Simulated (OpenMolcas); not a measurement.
# N: a chain of runs

Wanted: a series of 9 runs (ROHF/6-31G*, CASSCF(5,4)/6-31G*, CASPT2(5,4)/6-31G*, CASPT2[IPEA 0](5,4)/6-31G*, SC-NEVPT2(5,4)/6-31G*, PC-NEVPT2(5,4)/6-31G*, MC-PDFT[tPBE](5,4)/6-31G*, MC-PDFT[ftPBE](5,4)/6-31G*, and more) of N. 

The results are computed with OpenMolcas 26.06.

88 further runs of the same task are left out: 88 set aside as unsound or not needed.

## (1) A single-point energy at ROHF/6-31G(d) (spherical functions) (run 1)

Input file step1.inp:

```
&GATEWAY
 BasLib=$CurrDir
 Coord
 1
 bohr
 N      0.00000000     0.00000000     0.00000000
 Basis=6-31Gs
 Group=NoSym

&SEWARD

&SCF
 UHF
 Spin=4
 PrOrbitals=1 2

&RASSCF
 FileOrb=$Project.UnaOrb
 Spin=4
 Nactel=3 0 0
 Inactive=2
 Ras2=3
 OutOrbitals=Canonical
 OrbListing=Nothing
```

The basis set 6-31G* is read from a file made from the Basis Set Exchange's data (not shown).

Started as:

```bash
$ export MOLCAS_MEM=1860
$ pymolcas step1.inp > step1.log
```

The log of the run:

```text
--- Start Module: gateway ---
[...]
--- Stop Module: gateway /rc=_RC_ALL_IS_WELL_ ---
[...]
      Basis functions           14
[...]
--- Start Module: scf ---
[...]
       Convergence after   9 Iterations
[...]
::    Total SCF energy                                -54.3850076926
[...]
      Total spin, S                                     1.5011482200
[...]
--- Stop Module: scf /rc=_RC_ALL_IS_WELL_ ---
[...]
--- Start Module: rasscf ---
[...]
      Number of active orbitals                  3
[...]
      Spin quantum number                      1.5
[...]
      Active orbitals                            3
[...]
      Number of CSFs                             1
[...]
      Number of root(s) required                 1
[...]
      Convergence after  6 iterations
[...]
      printout of CI-coefficients larger than  0.05 for root  1
      energy=     -54.382051
      conf/sym  111     Coeff  Weight
             1  uuu   1.00000 1.00000
      Natural orbitals and occupation numbers for root  1
      sym 1:   1.000000   1.000000   1.000000
      ************************************************************************************************************************
      *                                                    Final results                                                     *
[...]
::    RASSCF root number  1 Total energy:    -54.38205111
[...]
      Total electronic charge=    7.000000
      Total            charge=   -0.000000
[...]
      Dipole Moment (debye):
      Origin of the operator (angstrom)=    0.0000    0.0000    0.0000
                   X=  1.7157E-16               Y= -9.2161E-17               Z= -1.6280E-16           Total=  2.5383E-16
      Quadrupole Moment (debye*angstrom):
[...]
--- Stop Module: rasscf /rc=_RC_ALL_IS_WELL_ ---
[...]
```

Wall time 6.3 s (1 thread of AMD EPYC 7R43 (Zen 3), shared host); peak memory 0.36 GiB.

## (2) The N atom: the energy at CASSCF(5,4)/6-31G(d) (spherical functions) (run 2)

Input file step2.inp:

```
* N CASSCF

&GATEWAY
 BasLib=$CurrDir
 Coord
 1
 bohr
 N      0.00000000     0.00000000     0.00000000
 Basis=6-31Gs
 Group=NoSym

&SEWARD

&RASSCF
 FileOrb=$CurrDir/step1.RasOrb
 Spin=4
 Nactel=5 0 0
 Inactive=1
 Ras2=4
 OrbListing=Nothing
```

The basis set 6-31G* is read from a file made from the Basis Set Exchange's data (not shown).

Run the same way, it converges to -54.38205 Eh (log not shown).

Runs 3 to 5 aren't shown in full; the table further down has their settings and results.

## (3) The N atom: a single-point energy at PC-NEVPT2(5,4)/6-31G(d) (spherical functions) (run 6)

Input file step6.input:

```
&GATEWAY
 BasLib = $CurrDir
 Coord
 1
 bohr
 N      0.00000000     0.00000000     0.00000000
 Basis = 6-31Gs
 Group = NoSym

&SEWARD

&RASSCF
 FileOrb = $CurrDir/step2.RasOrb
 Spin = 4
 Nactel = 5 0 0
 Inactive = 1
 Ras2 = 4
 OrbListing = Nothing

&CASPT2
 PC-NEVPT2
 Frozen = 1
```

The basis set 6-31G* is read from a file made from the Basis Set Exchange's data (not shown).

Run the same way, it converges to -54.45380 Eh (log not shown).

Runs 7 to 8 aren't shown in full; the table further down has their settings and results.

## (4) The N atom: a single-point energy at MRCI(5,4)/6-31G(d) (spherical functions) (run 9)

Input file step9.input:

```
* N MRCI

&GATEWAY
  BasLib
  $CurrDir
  Coord
  1
  bohr
  N      0.00000000     0.00000000     0.00000000
  Basis
  6-31Gs
  Group
  NoSym

&SEWARD

&RASSCF
  FileOrb
  $CurrDir/step2.RasOrb
  Spin
  4
  Nactel
  5 0 0
  Inactive
  1
  Ras2
  4
  OrbListing
  Nothing

&MOTRA
  LumOrb
  Frozen
  1

&GUGA
  Electrons
  5
  Spin
  4
  Inactive
  0
  Active
  4
  CIAll
  1

&MRCI
  SDCI
```

The basis set 6-31G* is read from a file made from the Basis Set Exchange's data (not shown).

Run the same way, it converges to -54.47075 Eh (log not shown).

## (5) All runs side by side

```
run                                             level   active rule  inactive  energy (Eh)  dipole moment (D) of the reference  wall time
  1                 ROHF/6-31G* (spherical functions)             –         –   -54.382051                                0.00      6.3 s
  2          CASSCF(5,4)/6-31G* (spherical functions)  full valence         1   -54.382051                                0.00      4.5 s
  3          CASPT2(5,4)/6-31G* (spherical functions)  full valence         1   -54.458744                                0.00      5.1 s
  4  CASPT2[IPEA 0](5,4)/6-31G* (spherical functions)  full valence         1   -54.465016                                0.00      5.7 s
  5       SC-NEVPT2(5,4)/6-31G* (spherical functions)  full valence         1   -54.453739                                0.00      5.1 s
  6       PC-NEVPT2(5,4)/6-31G* (spherical functions)  full valence         1   -54.453800                                0.00      4.8 s
  7   MC-PDFT[tPBE](5,4)/6-31G* (spherical functions)  full valence         1   -54.509831                                0.00      5.1 s
  8  MC-PDFT[ftPBE](5,4)/6-31G* (spherical functions)  full valence         1   -54.522176                                0.00      5.1 s
  9            MRCI(5,4)/6-31G* (spherical functions)  full valence         1   -54.470752                                0.00        6 s
```

## (6) Summary of results

| quantity | value |
| --- | --- |
| N atom, run 9: total energy | -54.47075 Eh |
| N atom, run 9: dipole moment (CASSCF density) | 0.00 D |

In words: Below the ROHF energy at the same shape and in the same basis (6-31G*): CASSCF(5,4) +0.0 mEh; CASPT2(5,4) -76.7 mEh; CASPT2[IPEA 0](5,4) -83.0 mEh; SC-NEVPT2(5,4) -71.7 mEh; PC-NEVPT2(5,4) -71.7 mEh; MRCI(5,4) -88.7 mEh. Active-space methods hold only the correlation inside their space unless a perturbation or CI step follows. All runs together took 48 s, the longest 6.3 s.
